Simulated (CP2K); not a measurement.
**CH8BFSi2 (SMILES BC([SiH3])[SiH2]F) at PM3**

Aim: the vertical singlet–triplet gap of CH8BFSi2 at PM3, from 2 runs. 

The results are computed with CP2K 2026.2.

3 further runs of the same task are left out: 1 that didn't finish, 2 set aside as unsound or not needed.

### 1 The molecule

CH8BFSi2: 13 atoms, total charge 0, spin state singlet. As SMILES, `BC([SiH3])[SiH2]F`. The shape comes from a force field and isn't a relaxed structure. This is one conformer, not always the lowest.

Bond lengths: B1–C2 1.524 Å, C2–Si3 1.857 Å, C2–Si4 1.933 Å, Si4–F5 1.684 Å, B1–H6 1.227 Å, B1–H7 1.199 Å, C2–H8 1.118 Å, Si3–H9 1.523 Å, Si3–H10 1.500 Å, Si3–H11 1.446 Å, Si4–H12 1.422 Å, Si4–H13 1.489 Å. Some angles: B1–C2–Si3 108.1°, B1–C2–Si4 111.5°, Si3–C2–Si4 110.0°, C2–Si4–F5 106.9°, B1–C2–H8 111.5°, Si3–C2–H8 109.9°, Si4–C2–H8 105.8°, C2–B1–H6 121.9°, C2–B1–H7 122.6°, C2–Si3–H9 109.7°.

### 2 Energy and gradient at PM3

Input file gas.inp:

```
&GLOBAL
   PROJECT gas
   RUN_TYPE ENERGY_FORCE
   PRINT_LEVEL MEDIUM
&END

&FORCE_EVAL
   METHOD Quickstep
   &DFT
      &QS
         METHOD PM3
         EPS_DEFAULT 1.0E-10
         &SE
            &COULOMB
               CUTOFF [angstrom] 50
               RC_RANGE [angstrom] 0
            &END
            &EXCHANGE
               CUTOFF [angstrom] 50
               RC_RANGE [angstrom] 0
            &END
         &END
      &END
      &POISSON
         PERIODIC NONE
         POISSON_SOLVER ANALYTIC
      &END
      &SCF
         SCF_GUESS ATOMIC
         EPS_SCF 1.0E-07
         MAX_SCF 100
         &DIAGONALIZATION
            ALGORITHM STANDARD
         &END
         &MIXING
            METHOD DIRECT_P_MIXING
            ALPHA 0.4
         &END
      &END
      &PRINT
         &MOMENTS
            PERIODIC F
            REFERENCE COM
            MAX_MOMENT 1
         &END
         &MO ON
            ENERGIES T
            OCCUPATION_NUMBERS T
            NDIGITS 6
            &EACH
               QS_SCF 0
            &END
            ADD_LAST NUMERIC
         &END
         &HIRSHFELD OFF
         &END
      &END
   &END
   &SUBSYS
      &CELL
         ABC 20.8 21 19.6
         PERIODIC NONE
      &END
      &COORD
         B     -1.503700     0.553600    -0.415400
         C     -0.124800    -0.082800    -0.542900
         Si    -0.086000    -1.593300     0.535800
         Si     1.273700     1.143000    -0.016700
         F      1.170000     2.475000    -1.041300
         H     -2.231100     0.727600    -1.388600
         H     -1.918500     0.996700     0.618900
         H      0.100700    -0.364500    -1.600600
         H     -0.284500    -1.191000     1.991200
         H      1.273000    -2.222400     0.455900
         H     -1.095200    -2.552400     0.146600
         H      2.537600     0.496300    -0.087800
         H      0.909300     1.579500     1.359800
      &END
      &TOPOLOGY
         &CENTER_COORDINATES
         &END
      &END
   &END
   &PRINT
      &FORCES ON
      &END
   &END
&END
```

Command:

```sh
$ OMP_NUM_THREADS=1 cp2k.psmp -i gas.inp -o gas.out
```

Output:

```text
CP2K| version string:                                       CP2K version 2026.2
[...]
 GLOBAL| Method name                                                        CP2K
[...]
 GLOBAL| Run type                                                   ENERGY_FORCE
[...]
                             - Atoms:                                         13
[...]
                             - Spherical basis functions:                     28
[...]
 Number of electrons:                                                         30
[...]
     1 P_Mix/Diag. 0.40E+00    0.0     0.80485028       -26.7415869230 -2.67E+01
[...]
    25 DIIS/Diag.  0.10E-06    0.0     0.00000009       -32.5543203023 -8.53E-14
  *** SCF run converged in    25 steps ***
  Core-core repulsion energy [eV]:                           1775.44816279167458
  Core Hamiltonian energy [eV]:                             -1399.86492919399393
  Two-electron integral energy [eV]:                        -2522.86267906553121
  Electronic energy [eV]:                                   -2661.29626872675954
  Total energy [eV]:                                         -885.84810593508496
  Atomic reference energy [eV]:                               882.60938334237471
  Heat of formation [kcal/mol]:                               -74.68672318086116
[...]
 SE_DIPOLE| Moment [Debye]         -0.51711060       1.37747633      -0.66037604
 SE_DIPOLE| Derivative [a.u.]       0.00000000       0.00000000       0.00000000
 ENERGY| Total FORCE_EVAL ( QS ) energy [hartree]            -32.554320302296929
 FORCES| Atomic forces [hartree/bohr]
 FORCES|   Atom     x               y               z               |f|
 FORCES|      1 -1.18553203E-02  1.02353564E-02 -9.43937575E-03   1.82869614E-02
 FORCES|      2  2.17402105E-02 -1.76589032E-03 -7.24853385E-03   2.29846984E-02
 FORCES|      3  1.21546114E-02  1.91448755E-02  8.97007302E-03   2.43869442E-02
 FORCES|      4 -4.37353388E-02  2.94261204E-02 -3.10642236E-02   6.11854755E-02
 FORCES|      5  6.12761470E-03 -3.86939821E-02  2.87769276E-02   4.86094998E-02
 FORCES|      6  8.69165741E-03 -3.45103653E-03  1.33651960E-02   1.63120516E-02
 FORCES|      7  9.53481594E-04 -2.71483279E-03 -3.72719171E-03   4.70865186E-03
 FORCES|      8 -4.82289221E-03  2.35901349E-03  7.21963456E-03   8.99713049E-03
 FORCES|      9 -5.90369054E-04 -2.87493385E-03 -6.53256112E-03   7.16157351E-03
 FORCES|     10 -1.44969342E-03 -1.16702765E-03 -8.22287320E-04   2.03463043E-03
 FORCES|     11 -7.58978398E-03 -7.43318274E-03 -2.62634799E-03   1.09432504E-02
 FORCES|     12  1.65123623E-02 -5.61887908E-03 -1.19272985E-03   1.74829207E-02
 FORCES|     13  3.86345997E-03  2.55439930E-03  4.32141999E-03   6.33450468E-03
[...]
```

Run time: 0.26 s. Hardware: 1 thread of Arm Neoverse V1, shared host.

### 3 The triplet at the same level

Input file run.inp:

```
&GLOBAL
  PROJECT_NAME run
  RUN_TYPE ENERGY_FORCE
  PRINT_LEVEL MEDIUM
&END

&FORCE_EVAL
  METHOD QS
  &DFT
    CHARGE 0
    MULTIPLICITY 3
    UKS T
    ! Quickstep
    &QS
      METHOD PM3
      EPS_DEFAULT 1.0E-10
      &SE
        &COULOMB
          CUTOFF [angstrom] 50
          RC_RANGE [angstrom] 0
        &END
        &EXCHANGE
          CUTOFF [angstrom] 50
          RC_RANGE [angstrom] 0
        &END
      &END
    &END
    &POISSON
      PERIODIC NONE
      POISSON_SOLVER ANALYTIC
    &END
    &SCF
      SCF_GUESS ATOMIC
      EPS_SCF 1.0E-07
      MAX_SCF 50
      &OT ON
        MINIMIZER DIIS
        PRECONDITIONER FULL_SINGLE_INVERSE
      &END
      &OUTER_SCF
        EPS_SCF 1.0E-07
        MAX_SCF 10
      &END
    &END
    &PRINT
      &MOMENTS
        PERIODIC F
        REFERENCE COM
        MAX_MOMENT 1
      &END
      &MO_CUBES
        NLUMO 1
        NHOMO -1
        WRITE_CUBE F
      &END
      &HIRSHFELD OFF
      &END
    &END
  &END
  ! structure
  &SUBSYS
    &CELL
      ABC [angstrom] 20.8 21 19.6
      PERIODIC NONE
    &END
    &COORD
      B     -1.503700     0.553600    -0.415400
      C     -0.124800    -0.082800    -0.542900
      Si    -0.086000    -1.593300     0.535800
      Si     1.273700     1.143000    -0.016700
      F      1.170000     2.475000    -1.041300
      H     -2.231100     0.727600    -1.388600
      H     -1.918500     0.996700     0.618900
      H      0.100700    -0.364500    -1.600600
      H     -0.284500    -1.191000     1.991200
      H      1.273000    -2.222400     0.455900
      H     -1.095200    -2.552400     0.146600
      H      2.537600     0.496300    -0.087800
      H      0.909300     1.579500     1.359800
    &END
    &TOPOLOGY
      &CENTER_COORDINATES
      &END
    &END
  &END
  ! extra output
  &PRINT
    &FORCES ON
    &END
  &END
&END
```

Command:

```sh
$ OMP_NUM_THREADS=1 cp2k.psmp -i run.inp > run.out 2>&1
```

Output, shortened:

```text
CP2K| version string:                                       CP2K version 2026.2
[...]
 GLOBAL| Method name                                                        CP2K
[...]
 GLOBAL| Run type                                                   ENERGY_FORCE
[...]
                             - Atoms:                                         13
[...]
                             - Spherical basis functions:                     28
[...]
 Number of electrons:                                                         16
[...]
     1 OT DIIS     0.80E-01    0.0     0.12106846       -28.0514517221 -2.81E+01
[...]
    32 OT DIIS     0.80E-01    0.0     0.00000009       -32.4077280143 -3.01E-12
  *** SCF run converged in    32 steps ***
  Core-core repulsion energy [eV]:                           1775.44816279167458
  Core Hamiltonian energy [eV]:                             -1394.81144098509662
  Two-electron integral energy [eV]:                        -2524.99169744318942
  Electronic energy [eV]:                                   -2657.30728970669134
  Total energy [eV]:                                         -881.85912691501665
  Atomic reference energy [eV]:                               882.60938334237471
  Heat of formation [kcal/mol]:                                17.30132560006087
[...]
 SE_DIPOLE| Moment [Debye]          0.86485412       2.37937856      -0.48804889
 SE_DIPOLE| Derivative [a.u.]       0.00000000       0.00000000       0.00000000
 *** WARNING in qs_scf_post_se.F:140 :: Printing of MO cube files not ***
 *** implemented for Semi-Empirical method.                           ***
 ENERGY| Total FORCE_EVAL ( QS ) energy [hartree]            -32.407728014270276
[...]
```

Wall time 1.4 s (1 thread of Arm Neoverse V1, shared host).

### 4 Outcome

At PM3:

```
                                          quantity           value
                             singlet: total energy    -32.55432 Eh
                            singlet: dipole moment          1.61 D
                              singlet: HOMO energy       -10.03 eV
singlet: heat of formation at this unrelaxed shape  -74.7 kcal/mol
                 singlet: largest force on an atom      3.146 eV/Å
                             triplet: total energy    -32.40773 Eh
                            triplet: dipole moment          2.58 D
triplet: heat of formation at this unrelaxed shape   17.3 kcal/mol
                 triplet: largest force on an atom      4.472 eV/Å
  vertical energy of the triplet above the singlet        3.989 eV
```

**Reading.** At this shape the triplet lies 3.99 eV (385 kJ/mol) above the singlet. The largest force (singlet) is 3.15 eV/Å: the shape isn't a stationary point for this species at this level.
